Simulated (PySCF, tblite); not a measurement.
# C3H9BrGeN2: geometry, infrared bands and NMR shifts

Wanted: the infrared bands and NMR shifts of C3H9BrGeN2 (`C=NC[CH2][Ge@@H]([NH2])[Br]`), by calculation.

Programs: tblite 0.8.0 and PySCF 2.14.0, with density-fitted response routines of our own. Each step states its level of theory. These are calculated values for one molecule in the gas phase, unless marked as measured. Atoms count from 0, in the outputs and in this text.

## (1) The molecule as given

16 atoms, charge 0, multiplicity 1; geometry from: force field or distance geometry start.

Bonds of the start (Å): C0–N1 1.27, N1–C2 1.41, C2–C3 1.48, C3–Ge4 1.91, Ge4–N5 1.84, Ge4–Br6 2.32, C0–H7 1.07, C0–H8 1.08, C2–H9 1.12, C2–H10 1.14, C3–H11 1.14, C3–H12 1.10, Ge4–H13 1.58, N5–H14 1.05, N5–H15 1.07.

## (2) Relaxing the molecule with GFN2-xTB

Job settings and geometry (Å):

```
{"job": {"kind": "relax", "xc": "GFN2-xTB", "basis": "xTB"}, "charge": 0, "multiplicity": 1}
C     -2.354800    -0.182800     1.237000
N     -1.397400     0.444700     0.683600
C     -1.051200     0.208300    -0.665800
C      0.069100    -0.728100    -0.913800
Ge     1.757600    -0.260500    -0.148000
N      1.844200     1.383000     0.665700
Br     2.456800    -1.840600     1.396900
H     -2.984400    -0.895700     0.739900
H     -2.566300     0.028400     2.275400
H     -0.956800     1.181800    -1.208700
H     -1.964800    -0.262800    -1.152600
H     -0.234400    -1.753500    -0.533000
H      0.217100    -0.863400    -1.998400
H      2.845100    -0.261300    -1.288600
H      1.448200     2.152700     0.075900
H      2.864300     1.658900     0.823100
```

The run is started by

```console
$ OMP_NUM_THREADS=1 python probes_run.py task.json out
```

This one command runs all jobs of the session in turn.

Standard output:

```text
step      E/eV     max force
  0    -622.20930    3.157
  1    -622.46182    2.017
  2    -622.50158    1.380
  3    -622.53681    0.587
  4    -622.56371    0.392
  5    -622.58343    0.514
  6    -622.60087    0.312
  7    -622.61150    0.299
  8    -622.62080    0.201
  9    -622.63062    0.269
 10    -622.64119    0.321
 11    -622.65027    0.249
 12    -622.65744    0.201
 13    -622.66352    0.221
 14    -622.66895    0.195
 15    -622.67372    0.201
 16    -622.67741    0.148
 17    -622.68026    0.153
 18    -622.68334    0.164
 19    -622.68718    0.149
 20    -622.69100    0.158
 21    -622.69406    0.132
 22    -622.69651    0.135
 23    -622.69877    0.145
 24    -622.70125    0.138
 25    -622.70400    0.168
 26    -622.70674    0.135
 27    -622.70959    0.174
 28    -622.71308    0.203
 29    -622.71799    0.193
 30    -622.72351    0.190
 31    -622.72758    0.168
 32    -622.73134    0.134
 33    -622.73457    0.138
 34    -622.73749    0.161
 35    -622.74074    0.154
 36    -622.74458    0.195
 37    -622.74975    0.170
 38    -622.75475    0.200
 39    -622.75879    0.162
 40    -622.76212    0.201
 41    -622.76534    0.155
 42    -622.76798    0.125
 43    -622.77028    0.110
 44    -622.77251    0.097
 45    -622.77546    0.167
 46    -622.77894    0.224
 47    -622.78248    0.176
 48    -622.78514    0.110
 49    -622.78749    0.123
 50    -622.79013    0.214
 51    -622.79346    0.294
 52    -622.79713    0.239
 53    -622.80092    0.142
 54    -622.80390    0.180
 55    -622.80774    0.238
 56    -622.81252    0.264
 57    -622.82011    0.248
 58    -622.82883    0.234
 59    -622.83767    0.367
 60    -622.83722    0.868
 61    -622.84861    0.529
 62    -622.85654    0.248
 63    -622.86564    0.283
 64    -622.84616    1.948
 65    -622.88938    0.500
 66    -622.89822    0.234
 67    -622.89848    0.842
 68    -622.90834    0.197
 69    -622.91083    0.148
 70    -622.91548    0.111
 71    -622.91663    0.084
 72    -622.91905    0.106
 73    -622.92056    0.110
 74    -622.92240    0.134
 75    -622.92360    0.108
 76    -622.92451    0.065
 77    -622.92510    0.064
 78    -622.92553    0.062
 79    -622.92579    0.040
 80    -622.92592    0.027
 81    -622.92601    0.030
 82    -622.92612    0.030
 83    -622.92627    0.045
 84    -622.92651    0.052
 85    -622.92682    0.048
 86    -622.92712    0.044
 87    -622.92733    0.039
 88    -622.92746    0.038
 89    -622.92761    0.034
 90    -622.92785    0.059
 91    -622.92818    0.076
 92    -622.92849    0.060
 93    -622.92867    0.025
 94    -622.92878    0.026
 95    -622.92889    0.036
 96    -622.92910    0.057
 97    -622.92942    0.064
 98    -622.92980    0.048
 99    -622.93013    0.050
100    -622.93037    0.040
101    -622.93057    0.041
102    -622.93073    0.031
103    -622.93084    0.026
104    -622.93093    0.026
105    -622.93101    0.021
106    -622.93110    0.026
107    -622.93120    0.029
108    -622.93129    0.035
109    -622.93140    0.035
110    -622.93152    0.032
111    -622.93163    0.038
112    -622.93170    0.019
113    -622.93173    0.016
114    -622.93175    0.014
115    -622.93177    0.008
```

Step by step: (not every step is listed)

```csv
step,energy from step 0 (eV),largest force (eV/Å)
0,0.0000,3.1574
1,-0.2525,2.0174
2,-0.2923,1.3796
3,-0.3275,0.5868
4,-0.3544,0.3916
5,-0.3741,0.5135
6,-0.3916,0.3117
7,-0.4022,0.2990
8,-0.4115,0.2008
18,-0.4740,0.1640
28,-0.5038,0.2030
38,-0.5454,0.1995
48,-0.5758,0.1099
58,-0.6195,0.2342
68,-0.6990,0.1971
78,-0.7162,0.0618
88,-0.7182,0.0377
98,-0.7205,0.0480
108,-0.7220,0.0355
110,-0.7222,0.0320
111,-0.7223,0.0375
112,-0.7224,0.0194
113,-0.7224,0.0157
114,-0.7224,0.0136
115,-0.7225,0.0083
```

Distances of close pairs at the start and the end, largest changes first:

```csv
bond,before (Å),after (Å),change (Å)
C3–Ge4,1.912,2.000,+0.088
N5–H15,1.068,1.009,-0.059
Ge4–H13,1.576,1.525,-0.051
C3–H11,1.135,1.090,-0.045
C2–C3,1.481,1.521,+0.040
N5–H14,1.047,1.010,-0.038
C2–H10,1.137,1.100,-0.037
Ge4–N5,1.836,1.808,-0.028
```

The next job starts from the end point, and lists it.

## (3) Infrared spectrum with GFN2-xTB

Job settings and geometry (Å):

```
{"job": {"kind": "ir", "xc": "GFN2-xTB", "basis": "xTB"}, "charge": 0, "multiplicity": 1}
C     -1.896625    -0.134703     1.364597
N     -0.991306     0.238995     0.585764
C     -1.115273     0.100799    -0.835233
C      0.066311    -0.754155    -1.267058
Ge     1.618209    -0.275929    -0.098798
N      1.746228     1.499550     0.216359
Br     1.609583    -1.560149     1.833957
H     -2.854444    -0.543208     1.031147
H     -1.730178    -0.054096     2.428430
H     -1.010080     1.101273    -1.264350
H     -2.080356    -0.325225    -1.148080
H     -0.165145    -1.811224    -1.134039
H      0.315540    -0.593149    -2.312789
H      2.957778    -0.654167    -0.721655
H      0.940828     1.940516     0.635860
H      2.581331     1.833815     0.674478
```

Standard output:

```text
mode    cm-1     km/mol
  1      57.1      1.49
  2      74.8      2.39
  3     111.2      5.25
  4     126.2     14.15
  5     138.1      3.25
  6     157.3     11.29
  7     192.7      8.21
  8     227.3     46.32
  9     265.3      7.93
 10     375.6     15.51
 11     473.3      1.95
 12     512.2    308.67
 13     555.9      2.05
 14     630.2    125.26
 15     660.4     77.93
 16     671.4     64.52
 17     700.5     73.37
 18     763.4    136.75
 19     808.2    130.89
 20     932.4     26.52
 21     984.6      4.55
 22     987.0     12.93
 23    1062.0      1.76
 24    1121.2      4.55
 25    1145.5      8.89
 26    1219.9     21.38
 27    1241.4      1.40
 28    1300.6      2.77
 29    1413.7      1.06
 30    1450.0      0.80
 31    1464.7      4.25
 32    1474.7     35.12
 33    1757.0     29.13
 34    1826.9    368.15
 35    2862.4     82.79
 36    2909.2     93.42
 37    2951.4     12.22
 38    2975.2     47.21
 39    3005.8     28.55
 40    3085.6     11.89
 41    3433.4      2.82
 42    3463.4      0.39
```

Which atoms move in the most intense modes:

```csv
cm⁻¹,km/mol,atoms
512,308.7,"N5 44 %, H14 29 %, H15 19 %"
630,125.3,"H13 47 %, H14 12 %, Ge4 10 %"
660,77.9,H13 72 %
763,136.8,"H12 24 %, C3 24 %, H13 11 %, H11 11 %"
808,130.9,"H14 36 %, H15 25 %, H13 23 %, N5 12 %"
1827,368.1,H13 99 %
2862,82.8,H10 92 %
2909,93.4,H7 93 %
```

## (4) Shielding tensors: PBE0/pcSseg-1

Settings changed since step 3:

```diff
@@ -1,2 +1,2 @@
-{"job": {"kind": "ir", "xc": "GFN2-xTB", "basis": "xTB"}, "charge": 0, "multiplicity": 1}
+{"job": {"kind": "nmr", "xc": "PBE0", "basis": "pcSseg-1"}, "charge": 0, "multiplicity": 1}
 C     -1.896625    -0.134703     1.364597
```

With the program's defaults for keys left out, this is: GIAO PBE0/pcSseg-1 NMR shielding, non-relativistic, gas phase.

Standard output:

```text
coarse grid: 62776 points
cycle   1  E = -4878.9780217112  dE = -1.185e+00  |g| = 1.179e+00  |ddm| = 3.756e+00
cycle   2  E = -4878.9041289837  dE =  7.389e-02  |g| = 1.168e+00  |ddm| = 1.241e+00
cycle   3  E = -4879.0686387948  dE = -1.645e-01  |g| = 2.706e-01  |ddm| = 9.183e-01
cycle   4  E = -4879.0811363457  dE = -1.250e-02  |g| = 1.032e-01  |ddm| = 2.453e-01
cycle   5  E = -4879.0830724441  dE = -1.936e-03  |g| = 2.539e-02  |ddm| = 8.150e-02
cycle   6  E = -4879.0831825598  dE = -1.101e-04  |g| = 8.559e-03  |ddm| = 2.176e-02
cycle   7  E = -4879.0831971289  dE = -1.457e-05  |g| = 1.229e-03  |ddm| = 6.771e-03
cycle   8  E = -4879.0831973540  dE = -2.251e-07  |g| = 4.410e-04  |ddm| = 1.421e-03
final grid: 130072 points
cycle   9  E = -4879.0832018928  dE = -6.142e-08  |g| = 5.679e-04  |ddm| = 2.175e-03
cycle  10  E = -4879.0832018351  dE =  5.774e-08  |g| = 7.743e-04  |ddm| = 1.218e-03
cycle  11  E = -4879.0832019646  dE = -1.295e-07  |g| = 1.053e-04  |ddm| = 6.617e-04
cycle  12  E = -4879.0832019669  dE = -2.240e-09  |g| = 2.188e-05  |ddm| = 9.140e-05
cycle  13  E = -4879.0832019670  dE = -8.367e-11  |g| = 5.412e-06  |ddm| = 1.607e-05
converged SCF energy = -4879.0832019670

GIAO shielding tensors (ppm)
atom      isotropic    diamagn.    paramagn.     s11        s22        s33       span
  0 C       29.771     253.611    -223.840    -69.799     38.305    120.806    190.605
  1 N     -138.176     332.236    -470.412   -481.412   -161.590    228.475    709.887
  2 C      126.062     247.234    -121.172    102.008    114.582    161.596     59.588
  3 C      157.537     252.010     -94.473    145.510    156.331    170.770     25.261
  4 Ge    1302.254    2751.986   -1449.732   1137.609   1369.675   1399.476    261.867
  5 N      228.804     319.392     -90.588    204.758    226.784    254.871     50.113
  6 Br    2499.708    3125.807    -626.099   2221.051   2421.744   2856.328    635.277
  7 H       24.068      29.949      -5.881     20.585     23.873     27.747      7.162
  8 H       24.422      31.065      -6.642     22.179     22.728     28.360      6.182
  9 H       27.429      30.604      -3.175     24.370     25.592     32.325      7.955
 10 H       28.168      30.602      -2.434     24.570     26.346     33.587      9.017
 11 H       30.229      30.896      -0.667     26.085     28.872     35.732      9.647
 12 H       29.987      30.097      -0.110     25.403     27.330     37.228     11.826
 13 H       25.875      26.755      -0.880     18.294     21.409     37.923     19.629
 14 H       30.168      33.224      -3.056     22.610     27.998     39.896     17.286
 15 H       30.581      29.398       1.182     23.307     26.002     42.434     19.127
```

Run time: 80 s. Hardware: 1 thread of Arm Neoverse N1, shared host; peak memory 0.88 GiB.

The references, computed at this level on geometries of the same kind, shield at (ppm): 1H TMS 31.72, 13C TMS 186.9, 15N NH3 267.7, 73Ge GeMe4 1331, 79Br HBr 2622. Their shielding less the atom's gives the shift. The references are single molecules in the gas phase, so shifts against H2O, NH3, PH3, H3PO4 or CFCl3 are not on the usual liquid scales and can be off by tens of ppm. Atoms listed in one row are averaged.

```csv
atoms,environment,σ (ppm),δ (ppm)
C0,C=N carbon,29.8,157.2
C2,sp3 CH2 bonded to N,126.1,60.9
C3,sp3 CH2 bonded to Ge,157.5,29.4
H7,hydrogen on a C=N carbon,24.07,7.65
H8,hydrogen on a C=N carbon,24.42,7.29
H13,"hydrogen on a germanium bonded to C, Br, N",25.88,5.84
H9,hydrogen on an sp3 CH2 bonded to N,27.43,4.29
H10,hydrogen on an sp3 CH2 bonded to N,28.17,3.55
H12,hydrogen on an sp3 CH2 bonded to Ge,29.99,1.73
H11,hydrogen on an sp3 CH2 bonded to Ge,30.23,1.49
"H14, H15",hydrogen on a nitrogen bonded to Ge,30.37,1.34
N1,imine nitrogen,-138.2,405.9
N5,"nitrogen bonded to Ge, 2 H",228.8,38.9
Ge4,"germanium bonded to C, Br, N, H",1302,29
Br6,bromine bonded to Ge,2500,122
```

The run also stored atomic charges by several schemes (e):

```csv
atoms,Mulliken,IAO,Hirshfeld,ESP fit
C0,0.04,-0.11,0.01,-0.06
N1,-0.47,-0.25,-0.10,-0.23
C2,0.01,-0.15,-0.03,0.09
C3,-0.50,-0.50,-0.15,-0.18
Ge4,0.86,0.85,0.39,0.29
N5,-0.66,-0.79,-0.32,-0.81
Br6,-0.42,-0.33,-0.20,-0.24
```

Mayer bond orders: C0–N1 1.97, N1–C2 0.94, C2–C3 1.00, C3–Ge4 0.93, Ge4–N5 1.01, Ge4–Br6 0.82.

## (5) Summary of results

| quantity | value |
| --- | --- |
| strongest single infrared mode (GFN2-xTB) | 1827 cm⁻¹, 368 km/mol |
| zero-point energy (GFN2-xTB) | 73.7 kcal/mol |
| 13C shifts against TMS (PBE0/pcSseg-1) | 157.2, 60.9, 29.4 ppm |
| 1H shifts against TMS (PBE0/pcSseg-1, means over atoms taken as alike) | 7.65, 7.29, 5.84, 4.29, 3.55, 1.73, 1.49, 1.34 ppm |
| 15N shifts against NH3 (PBE0/pcSseg-1) | 405.9, 38.9 ppm |
| 73Ge shifts against GeMe4 (PBE0/pcSseg-1) | 29 ppm |
| 79Br shifts against HBr (PBE0/pcSseg-1) | 122 ppm |

Over 115 steps the energy fell by 0.722 eV; of the close pairs, C3–Ge4 changed most, 1.912 to 2.000 Å. No mode is imaginary among the 42: a minimum at this level. The strongest single mode, at 1827 cm⁻¹, moves mainly H13. GFN2-xTB is a fitted tight-binding method: band positions and strengths are rough. Its intensities can rank the bands wrongly. At PBE0/pcSseg-1: Shielding is most anisotropic at N1 (span 710 ppm, paramagnetic term -470 ppm). Spin-orbit coupling is left out, which matters for shieldings and couplings at and beside the heavy atoms.
